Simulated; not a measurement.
# K4Pt3Cl: a short molecular-dynamics run

Aim: set K4Pt3Cl (a partly substituted structure, 8 atoms, not relaxed) in motion for 60 steps of 1.5 fs at constant energy, with velocities drawn for 100 K, and see how temperature, energy and positions respond.

Method: DFT PBE, plane waves, PAW, scalar-relativistic, no spin polarisation.

## Step 1: The structure to begin with

The cell holds 8 atoms (ClK4Pt3): a = 6.300 Å, b = 6.275 Å, c = 6.344 Å, α = 88.48°, β = 89.32°, γ = 89.57°.

Coordinates:

```
K Pt Cl
1.0
     6.29961    0.02340    0.03739
     0.02340    6.27408    0.08349
     0.03739    0.08349    6.34335
K Pt Cl
4 3 1
Cartesian
  6.1821 0.0852 0.1010
  2.8314 3.0072 6.3931
  3.0314 6.2400 3.4944
  0.4293 3.1687 3.1422
  0.1110 2.7581 0.3029
  0.2737 0.1496 3.2169
  2.6303 0.4458 6.1639
  3.1871 3.4499 3.3120
```

## Step 2: Molecular dynamics

input.yaml

```yaml
crystal:
  lattice:
    - [6.299609, 0.023398, 0.037393]
    - [0.023398, 6.27408, 0.083492]
    - [0.037393, 0.083492, 6.343349]
  atoms:
    - { symbol: K, position: [0.981247, 0.009795, 0.010005] }
    - { symbol: K, position: [0.441803, 0.464363, 0.999119] }
    - { symbol: K, position: [0.474367, 0.985672, 0.535107] }
    - { symbol: K, position: [0.063393, 0.498305, 0.488419] }
    - { symbol: Pt, position: [0.015736, 0.43899, 0.041878] }
    - { symbol: Pt, position: [0.040369, 0.016958, 0.506664] }
    - { symbol: Pt, position: [0.411577, 0.056626, 0.968546] }
    - { symbol: Cl, position: [0.500865, 0.541184, 0.512042] }
kpoints:
  mp_grid: { grid: [3, 3, 3] }
magnetization:
  spin_polarized: false
scf:
  occupations: { method: fermi_dirac, width: 0.05 }
hamiltonian:
  pseudopotentials: { kind: paw }
  xc: pbe
basis:
  ecutwfc: 420
md:
  timestep: 1.5
  n_steps: 60
  ensemble: nve
  temperature: 100.0
  initial_velocities: maxwell_boltzmann
  seed: 284491
```

Started as:

```console
> dft run input.yaml --threads 2 --pin off --max-ram 2560MiB --backend cpu --events-out ev --progress --plain --runs-dir out
```

The program printed, cut to the lines that bear on the results:

```text
Warning: md: disabling space-group detection — thermal motion breaks the input geometry's symmetry, so no spatial operation reduces the k-mesh or symmetrises the density; time reversal is kept, so that k and −k are solved as one point where they differ and the mesh holds both, and exact [...]
Warning: RAYON_NUM_THREADS=2 ignored (pool sized by the plan → 2); use --threads N
[...]
Pseudopotentials: kind: paw
Pseudopotential: K, paw, valence charge 9, recommended cutoff 420 eV (normal), K.paw
Pseudopotential: Pt, paw, valence charge 18, recommended cutoff 420 eV (normal), Pt.paw
Pseudopotential: Cl, paw, valence charge 7, recommended cutoff 420 eV (normal), Cl.paw
Functional definition: PBE
[...]
Crystal: 8 atoms, lattice volume = 250.660 Å³
Basis set: ecut = 420 eV, 4909 PW (Γ), exchange–correlation on 90×90×90 points (8 copies of the dense FFT grid, shifted against one another)
Bands: 59, of which v1, the nominal top of the filled ones, is band 49 counted from 1 (48 counted from 0)
Symmetry: 1 space group operations
k-points: 14 of 27 (time reversal used)
[...]
SCF iter   1: F=—  HF=-44796.048606 eV  |F-HF|=—  |Δ(HF+E_count)|=         —  Δρ=8.09e-3  dr2=3.02e-1  ethr=1.77e-3  ⟨swp⟩=6.4  Hψ=3144  notcnv=0  defer=18
[...]
md step     0: t =     0.00 fs  T =   100.0 K  F+E_penalty+E_count = -44796.01191914 eV  E_kin = 0.090482 eV  conserved = -44795.92143714 eV  (11 SCF iters)
[...]
md step     3: t =     4.50 fs  T =   128.9 K  F+E_penalty+E_count = -44796.03808210 eV  E_kin = 0.116628 eV  conserved = -44795.92145417 eV  (7 SCF iters)
md step     4: t =     6.00 fs  T =   156.6 K  F+E_penalty+E_count = -44796.06312821 eV  E_kin = 0.141657 eV  conserved = -44795.92147135 eV  (7 SCF iters)
```

## Step 3: The output, continued

Output, continued, cut to the lines that bear on the results:

```text
md step     5: t =     7.50 fs  T =   192.8 K  F+E_penalty+E_count = -44796.09595630 eV  E_kin = 0.174462 eV  conserved = -44795.92149394 eV  (3 SCF iters)
[...]
md step    19: t =    28.50 fs  T =  1259.0 K  F+E_penalty+E_count = -44797.06126474 eV  E_kin = 1.139200 eV  conserved = -44795.92206455 eV  (3 SCF iters)
[...]
md step    33: t =    49.50 fs  T =  2056.5 K  F+E_penalty+E_count = -44797.78302151 eV  E_kin = 1.860774 eV  conserved = -44795.92224765 eV  (3 SCF iters)
[...]
md step    47: t =    70.50 fs  T =  1780.8 K  F+E_penalty+E_count = -44797.53342780 eV  E_kin = 1.611296 eV  conserved = -44795.92213218 eV  (2 SCF iters)
[...]
md step    59: t =    88.50 fs  T =   989.7 K  F+E_penalty+E_count = -44796.81731640 eV  E_kin = 0.895498 eV  conserved = -44795.92181881 eV  (3 SCF iters)
[...]
md step    60: t =    90.00 fs  T =   925.4 K  F+E_penalty+E_count = -44796.75908752 eV  E_kin = 0.837334 eV  conserved = -44795.92175341 eV  (8 SCF iters)
SCF converged after 8 iterations
Free energy (F): -44796.759088 eV
[...]
E sigma→0 (E₀):  -44796.714930 eV
Entropy (-TS):   -0.088316 eV (-11.040 meV/atom)
Fermi energy:    5.305371 eV
[...]
--- Forces (eV/Å), atoms counted from 1 ---
  atom   1  K      1.65042257     1.43952723     0.08612867
  atom   2  K     -1.65001273    -1.72101068    -0.08691264
  atom   3  K     -0.79131987    -0.04988594     0.26851470
  atom   4  K      0.72552355    -0.38360534    -0.20331052
  atom   5  Pt     0.88259699    -1.16123442     0.25620089
  atom   6  Pt     0.98022455     0.44903128     0.02729266
  atom   7  Pt    -1.40012106     0.84013723    -0.36146745
  atom   8  Cl    -0.39735705     0.58704210     0.01354396
[...]
--- MD trajectory: 60 steps, t = 0.0 → 90.0 fs ---
  final state: T = 925.4 K   F+E_penalty+E_count = -44796.75908752 eV   E_kin = 0.837334 eV
  conserved energy: peak-to-peak 8.160e-4 eV (1.020e-4 eV/atom) over 90.0 fs
```

Run time: 5 min. Hardware: 2 threads of Arm Neoverse V2, shared host; peak memory 0.67 GiB.

## Step 4: The trajectory

One step in 5; energies are changes from step 0; msd is the mean square displacement from the start, the centre of mass held:

```csv
time (fs),T (K),potential energy change (meV/atom),total energy change (meV/atom),msd K (Å²),msd Cl (Å²),msd Pt (Å²)
0.0,100,0.0,0.00,0.000,0.000,0.000
7.5,193,-10.5,-0.01,0.000,0.000,0.000
15.0,486,-43.7,-0.03,0.004,0.001,0.000
22.5,903,-90.9,-0.06,0.015,0.002,0.001
30.0,1345,-140.8,-0.08,0.040,0.006,0.001
37.5,1721,-183.4,-0.10,0.086,0.014,0.002
45.0,1974,-212.1,-0.10,0.156,0.029,0.002
52.5,2081,-224.2,-0.10,0.252,0.052,0.003
60.0,2044,-219.9,-0.10,0.372,0.082,0.004
67.5,1878,-201.2,-0.09,0.509,0.120,0.006
75.0,1608,-170.7,-0.08,0.656,0.162,0.007
82.5,1270,-132.4,-0.07,0.800,0.205,0.009
90.0,925,-93.4,-0.04,0.926,0.247,0.012
```

time (fs), T (K) and a bar:
```
      0.0        100 
      4.5        129 
      7.5        193 #
     12.0        349 ####
     15.0        486 ######
     19.5        728 #########
     24.0        993 ##############
     27.0       1171 ################
     31.5       1427 ####################
     34.5       1583 ######################
     39.0       1782 #########################
     43.5       1935 ############################
     46.5       2008 #############################
     51.0       2072 ##############################
     55.5       2083 ##############################
     58.5       2062 ##############################
     63.0       1991 #############################
     66.0       1920 ############################
     70.5       1781 #########################
     75.0       1608 #######################
     78.0       1479 #####################
     82.5       1270 ##################
     85.5       1127 ################
     90.0        925 ############
```

Pair distribution over the second half of the run:

```csv
r (Å),g K–K,g K–Pt
0.68,0.00,0.00
0.84,0.00,0.00
1.00,0.00,0.00
1.16,0.00,0.00
1.32,0.00,0.00
1.48,0.00,0.00
1.64,0.00,0.00
1.80,0.00,0.00
1.96,0.00,0.00
2.12,0.00,0.00
2.28,0.00,0.00
2.44,0.00,0.00
2.60,0.34,0.00
2.76,0.40,0.00
2.92,0.31,1.27
3.08,0.29,4.90
```

## Step 5: Snapshots as a file

Positions (Å) and forces (eV/Å):

```xyz
8
Lattice="6.300 0.023 0.037 0.023 6.274 0.083 0.037 0.083 6.343" Properties=species:S:1:pos:R:3:forces:R:3 pbc="T T T" time_fs=12.0 T=349 dE=-0.2252
K     6.158    0.088    0.080   -1.301   -1.418   -0.008
K     2.887    3.047    6.383    1.374    1.741    0.111
K     3.047    6.236    3.470    1.162    0.492   -0.734
K     0.424    3.192    3.143   -0.799    0.229    0.634
Pt    0.111    2.754    0.303   -0.384    0.154   -0.314
Pt    0.262    0.138    3.227   -0.565    0.175   -0.034
Pt    2.636    0.451    6.167   -0.281   -0.820    0.429
Cl    3.175    3.443    3.297    0.793   -0.553   -0.084
8
Lattice="6.300 0.023 0.037 0.023 6.274 0.083 0.037 0.083 6.343" Properties=species:S:1:pos:R:3:forces:R:3 pbc="T T T" time_fs=22.5 T=903 dE=-0.7273
K     6.098    0.050    0.062   -1.039   -1.203    0.029
K     2.976    3.132    6.377    0.982    1.296    0.102
K     3.094    6.247    3.427    0.945    0.467   -0.641
K     0.397    3.220    3.161   -0.665    0.141    0.583
Pt    0.109    2.751    0.302   -0.043   -0.011   -0.307
Pt    0.249    0.128    3.236   -0.384    0.234   -0.048
Pt    2.639    0.451    6.172   -0.485   -0.460    0.367
Cl    3.189    3.419    3.282    0.690   -0.464   -0.086
8
Lattice="6.300 0.023 0.037 0.023 6.274 0.083 0.037 0.083 6.343" Properties=species:S:1:pos:R:3:forces:R:3 pbc="T T T" time_fs=33.0 T=1507 dE=-1.2737
K     6.011   -0.020    0.045   -0.689   -0.868    0.075
K     3.091    3.253    6.374    0.531    0.758    0.085
K     3.167    6.270    3.367    0.646    0.401   -0.506
K     0.352    3.251    3.196   -0.441    0.039    0.499
Pt    0.107    2.748    0.299    0.281   -0.241   -0.275
Pt    0.233    0.120    3.245   -0.140    0.298   -0.064
Pt    2.639    0.448    6.179   -0.692   -0.066    0.263
Cl    3.223    3.381    3.263    0.504   -0.320   -0.078
8
Lattice="6.300 0.023 0.037 0.023 6.274 0.083 0.037 0.083 6.343" Properties=species:S:1:pos:R:3:forces:R:3 pbc="T T T" time_fs=45.0 T=1974 dE=-1.6967
K     5.889   -0.129    0.027   -0.264   -0.442    0.122
K     3.240    3.415    6.374    0.058    0.202    0.050
K     3.271    6.310    3.282    0.260    0.301   -0.313
K     0.286    3.288    3.252   -0.167   -0.097    0.362
Pt    0.106    2.742    0.293    0.552   -0.508   -0.196
Pt    0.215    0.113    3.255    0.163    0.373   -0.083
Pt    2.635    0.444    6.188   -0.886    0.294    0.107
Cl    3.281    3.327    3.240    0.285   -0.123   -0.050
8
Lattice="6.300 0.023 0.037 0.023 6.274 0.083 0.037 0.083 6.343" Properties=species:S:1:pos:R:3:forces:R:3 pbc="T T T" time_fs=57.0 T=2075 dE=-1.7881
K     5.758   -0.254    0.014    0.148   -0.032    0.143
K     3.391    3.584    6.375   -0.335   -0.248    0.006
K     3.384    6.360    3.186   -0.116    0.203   -0.114
K     0.214    3.321    3.321    0.080   -0.234    0.200
Pt    0.109    2.733    0.286    0.722   -0.744   -0.082
Pt    0.197    0.108    3.264    0.447    0.436   -0.088
Pt    2.624    0.443    6.198   -1.046    0.540   -0.054
Cl    3.350    3.268    3.214    0.100    0.077   -0.012
8
Lattice="6.300 0.023 0.037 0.023 6.274 0.083 0.037 0.083 6.343" Properties=species:S:1:pos:R:3:forces:R:3 pbc="T T T" time_fs=67.5 T=1878 dE=-1.6092
K     5.647   -0.365    0.007    0.517    0.327    0.135
K     3.515    3.726    6.376   -0.649   -0.609   -0.030
K     3.480    6.411    3.098   -0.405    0.125    0.041
K     0.154    3.343    3.387    0.286   -0.330    0.057
Pt    0.116    2.721    0.280    0.813   -0.917    0.029
Pt    0.185    0.106    3.271    0.663    0.469   -0.070
Pt    2.609    0.445    6.207   -1.176    0.687   -0.175
Cl    3.414    3.218    3.191   -0.049    0.247    0.014
8
Lattice="6.300 0.023 0.037 0.023 6.274 0.083 0.037 0.083 6.343" Properties=species:S:1:pos:R:3:forces:R:3 pbc="T T T" time_fs=78.0 T=1479 dE=-1.2481
K     5.550   -0.466    0.003    0.966    0.766    0.110
K     3.620    3.851    6.376   -1.029   -1.045   -0.058
K     3.566    6.464    3.011   -0.632    0.048    0.166
K     0.101    3.357    3.455    0.497   -0.384   -0.075
Pt    0.127    2.704    0.274    0.865   -1.056    0.138
Pt    0.176    0.107    3.278    0.839    0.473   -0.030
Pt    2.587    0.450    6.215   -1.297    0.786   -0.273
Cl    3.476    3.176    3.169   -0.209    0.412    0.022
8
Lattice="6.300 0.023 0.037 0.023 6.274 0.083 0.037 0.083 6.343" Properties=species:S:1:pos:R:3:forces:R:3 pbc="T T T" time_fs=90.0 T=925 dE=-0.7472
K     5.472   -0.555    0.002    1.650    1.440    0.086
K     3.705    3.958    6.375   -1.650   -1.721   -0.087
K     3.642    6.527    2.917   -0.791   -0.050    0.269
K     0.057    3.360    3.529    0.726   -0.384   -0.203
Pt    0.146    2.678    0.267    0.883   -1.161    0.256
Pt    0.171    0.112    3.286    0.980    0.449    0.027
Pt    2.554    0.462    6.222   -1.400    0.840   -0.361
Cl    3.540    3.143    3.144   -0.397    0.587    0.014
```

## Step 6: Summary of results

```
                             quantity                            value
                               length               60 steps of 1.5 fs
     temperature, first and last step                    100 and 925 K
             temperature, second half  mean 1719 K, from 925 to 2085 K
        potential energy, second half     -183 meV/atom from the start
   largest change of the total energy                    0.10 meV/atom
mean square displacement, second half   K 0.522, Cl 0.127, Pt 0.006 Å²
```

What this shows: The temperature starts at 100 K and averages 1719 K in the second half, where it ranges from 925 to 2085 K; the start was no minimum (force components up to 1.9 eV/Å), and the potential energy that it sheds (183 meV/atom) turns into motion. The total energy strays from its start by at most 0.10 meV/atom, under 0.1 % of the mean kinetic energy, which is good for a step of 1.5 fs. The farthest move is 1.29 Å against a mean nearest distance of 2.7 Å: a large displacement, and the run is too short to tell whether atoms leave their places. 90 fs on 8 atoms is far too short and small for converged averages.
